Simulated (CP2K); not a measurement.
# CH3F2Si (SMILES C[Si](F)F): IPEA1-xTB

Aim: the vertical electron affinity of CH3F2Si at IPEA1-xTB, from 2 runs. 

The calculation is run with CP2K 2026.2.

2 further runs of the same task are left out: 2 set aside as unsound or not needed.

### Step 1. Starting point

The species is CH3F2Si (7 atoms), meant as a doublet with charge 0. SMILES: `C[Si](F)F`. Geometry: relaxed at PBE0-D4/def2-TZVP.

Bond lengths: C1–Si2 1.860 Å, Si2–F3 1.598 Å, Si2–F4 1.598 Å, C1–H5 1.091 Å, C1–H6 1.091 Å, C1–H7 1.094 Å. Angles: C1–Si2–F3 108.7°, C1–Si2–F4 108.7°, F3–Si2–F4 106.1°, Si2–C1–H5 110.5°, Si2–C1–H6 110.5°, Si2–C1–H7 108.7°, H5–C1–H6 109.0°, H5–C1–H7 109.0°, H6–C1–H7 109.0°.

### Step 2. Energy and forces at IPEA1-xTB

molecule.xyz

```xyz
7

C     -0.274200     0.729000    -0.218000
Si     0.785100    -0.790400    -0.045500
F      1.077400    -1.037600     1.505800
F     -0.050900    -2.056800    -0.546000
H     -0.539200     0.893800    -1.263500
H      0.252700     1.607700     0.157300
H     -1.189800     0.586300     0.364200
```

gas.inp

```
&global
 project gas
 run_type ENERGY_FORCE
 print_level MEDIUM
&end global

&force_eval
 method QUICKSTEP
 &dft
  multiplicity 2
  lsd T
  &qs
   method XTB
   eps_default 1.0E-10
   &xtb
    gfn_type TBLITE
    &tblite
     method IPEA1
    &end tblite
    check_atomic_charges F
   &end xtb
  &end qs
  &poisson
   periodic NONE
   poisson_solver ANALYTIC
  &end poisson
  ! self-consistent field
  &scf
   scf_guess ATOMIC
   eps_scf 1.0E-06
   max_scf 150
   added_mos 2
   &diagonalization
    algorithm STANDARD
   &end diagonalization
   &mixing
    method DIRECT_P_MIXING
    alpha 0.4
   &end mixing
   &smear ON
    method FERMI_DIRAC
    electronic_temperature [K] 300
   &end smear
  &end scf
  &print
   &moments
    periodic F
    reference COM
    max_moment 1
   &end moments
   &mo ON
    energies T
    occupation_numbers T
    ndigits 6
    &each
     qs_scf 0
    &end each
    add_last NUMERIC
   &end mo
   &hirshfeld OFF
   &end hirshfeld
  &end print
 &end dft
 &subsys
  &cell
   abc 18.3 19.7 18.8
   periodic NONE
  &end cell
  &topology
   coord_file_name molecule.xyz
   coord_file_format XYZ
   &center_coordinates
   &end center_coordinates
  &end topology
 &end subsys
 ! extra output
 &print
  &forces ON
  &end forces
 &end print
&end force_eval
```

On the command line:

```
OMP_NUM_THREADS=1 cp2k.psmp gas.inp > gas.out
```

The program printed:

```text
CP2K| version string:                                       CP2K version 2026.2
[...]
 GLOBAL| Method name                                                        CP2K
[...]
 GLOBAL| Run type                                                   ENERGY_FORCE
[...]
                             - Atoms:                                          7
[...]
                             - Spherical basis functions:                     30
[...]
 Number of electrons:                                                         13
[...]
  *** SCF run converged in    19 steps ***
[...]
  Fermi energy:                                                -0.33902211937605
[...]
 TB_DIPOLE| Moment [Debye]          0.18643734       1.81450057      -1.00378614
 TB_DIPOLE| Derivative [a.u.]       0.00000000       0.00000000       0.00000000
[...]
 ENERGY| Total FORCE_EVAL ( QS ) energy [hartree]            -16.887802116952344
 FORCES| Atomic forces [hartree/bohr]
 FORCES|   Atom     x               y               z               |f|
 FORCES|      1  2.63434853E-03  2.30544014E-03 -2.53766932E-03   4.32372663E-03
 FORCES|      2  5.19129694E-03 -3.03386141E-02  1.21980529E-02   3.31085120E-02
 FORCES|      3 -2.49285307E-03  1.56185183E-03 -1.41077223E-02   1.44111597E-02
 FORCES|      4  7.94008762E-03  1.09855152E-02  4.89391287E-03   1.44109999E-02
 FORCES|      5 -4.67554194E-03  5.62445279E-03 -5.68827401E-04   7.33612474E-03
 FORCES|      6 -4.47299710E-03  5.80761303E-03 -1.26637732E-04   7.33158300E-03
 FORCES|      7 -4.12434099E-03  4.05374114E-03  2.48890896E-04   5.78834627E-03
 FORCES| Sum     2.30718222E-16  9.10729825E-17  1.31622144E-16
 FORCES| Total atomic force                                       2.80801665E-16
[...]
```

Wall time 0.3 s (1 thread of Arm Neoverse V1, shared host).

### Step 3. The singlet anion, same level

molecule.xyz is that of step 2.

run.inp

```
&force_eval
 method QUICKSTEP
 &dft
  charge -1
  &qs
   method XTB
   eps_default 1.0E-10
   &xtb
    gfn_type TBLITE
    &tblite
     method IPEA1
    &end
    check_atomic_charges F
   &end
  &end
  &poisson
   periodic NONE
   poisson_solver ANALYTIC
  &end
  ! SCF settings
  &scf
   scf_guess ATOMIC
   eps_scf 1.0E-06
   max_scf 150
   added_mos 8
   &diagonalization
    algorithm STANDARD
   &end
   &mixing
    method DIRECT_P_MIXING
    alpha 0.4
   &end
   &smear ON
    method FERMI_DIRAC
    electronic_temperature [K] 300
   &end
  &end
  &print
   &moments
    periodic F
    reference COM
    max_moment 1
   &end
   &mo ON
    energies T
    occupation_numbers T
    ndigits 6
    &each
     qs_scf 0
    &end
    add_last NUMERIC
   &end
   &hirshfeld OFF
   &end
  &end
 &end
 ! atoms, cell and kinds
 &subsys
  ! vacuum box
  &cell
   abc 18.3 19.7 18.8
   periodic NONE
  &end
  &topology
   coord_file_name molecule.xyz
   coord_file_format XYZ
   &center_coordinates
   &end
  &end
 &end
 &print
  &forces ON
  &end
 &end
&end

&global
 project_name run
 run_type ENERGY_FORCE
 print_level MEDIUM
&end
```

On the command line:

```
OMP_NUM_THREADS=1 cp2k.psmp -i run.inp -o run.out
```

The program printed:

```text
CP2K| version string:                                       CP2K version 2026.2
[...]
 GLOBAL| Method name                                                        CP2K
[...]
 GLOBAL| Run type                                                   ENERGY_FORCE
[...]
                             - Atoms:                                          7
[...]
                             - Spherical basis functions:                     30
[...]
 Number of electrons:                                                         26
[...]
  *** SCF run converged in    13 steps ***
[...]
  Fermi energy:                                                -0.03934395546632
[...]
 TB_DIPOLE| Moment [Debye]          0.69966096      -0.41881205      -0.17691413
 TB_DIPOLE| Derivative [a.u.]       0.00000000       0.00000000       0.00000000
[...]
 ENERGY| Total FORCE_EVAL ( QS ) energy [hartree]            -17.128176336848934
 FORCES| Atomic forces [hartree/bohr]
 FORCES|   Atom     x               y               z               |f|
 FORCES|      1 -6.51112008E-03 -7.72603950E-03  7.49799979E-03   1.25819860E-02
 FORCES|      2  5.61004399E-02 -1.20575282E-02 -2.48824668E-02   6.25442283E-02
 FORCES|      3 -1.28503087E-02 -6.09044945E-04  1.17094781E-02   1.73957824E-02
 FORCES|      4 -1.59419795E-02 -3.40428647E-03  6.12574440E-03   1.74143797E-02
 FORCES|      5 -5.05866890E-03  6.72684691E-03 -1.89408915E-03   8.62717648E-03
 FORCES|      6 -4.13237883E-03  7.50970789E-03 -1.94761717E-04   8.57380893E-03
 FORCES|      7 -1.16059840E-02  9.56034433E-03  1.63809543E-03   1.51255547E-02
 FORCES| Sum    -1.92554306E-16 -8.32667268E-17 -2.05131051E-16
 FORCES| Total atomic force                                       2.93409708E-16
[...]
```

Run time: 0.28 s. Hardware: 1 thread of Arm Neoverse V1, shared host.

### Step 4. Results

Level: IPEA1-xTB.

```
                                                  quantity         value
                             doublet CH3F2Si: total energy  -16.88780 Eh
doublet CH3F2Si: dipole moment (from atomic charges alone)        2.08 D
       doublet CH3F2Si: HOMO energy (highest over α and β)      -9.45 eV
        doublet CH3F2Si: LUMO energy (lowest over α and β)      -9.01 eV
                 doublet CH3F2Si: largest force on an atom    1.703 eV/Å
                               singlet anion: total energy  -17.12818 Eh
                                singlet anion: HOMO energy      -4.25 eV
                                singlet anion: LUMO energy      -0.17 eV
                              singlet anion: HOMO–LUMO gap       4.08 eV
                   singlet anion: largest force on an atom    3.216 eV/Å
         vertical electron affinity (to the singlet anion)      6.541 eV
```

What this shows: At fixed nuclei the extra electron is bound by 6.54 eV (151 kcal/mol). The largest force (doublet CH3F2Si) is 1.70 eV/Å: the shape isn't a stationary point for this species at this level. No empirical shift is applied, and without it xTB methods put this difference several eV too high. The dipole (doublet CH3F2Si) comes from point charges on the atoms alone, without atomic dipoles, so it is partial.
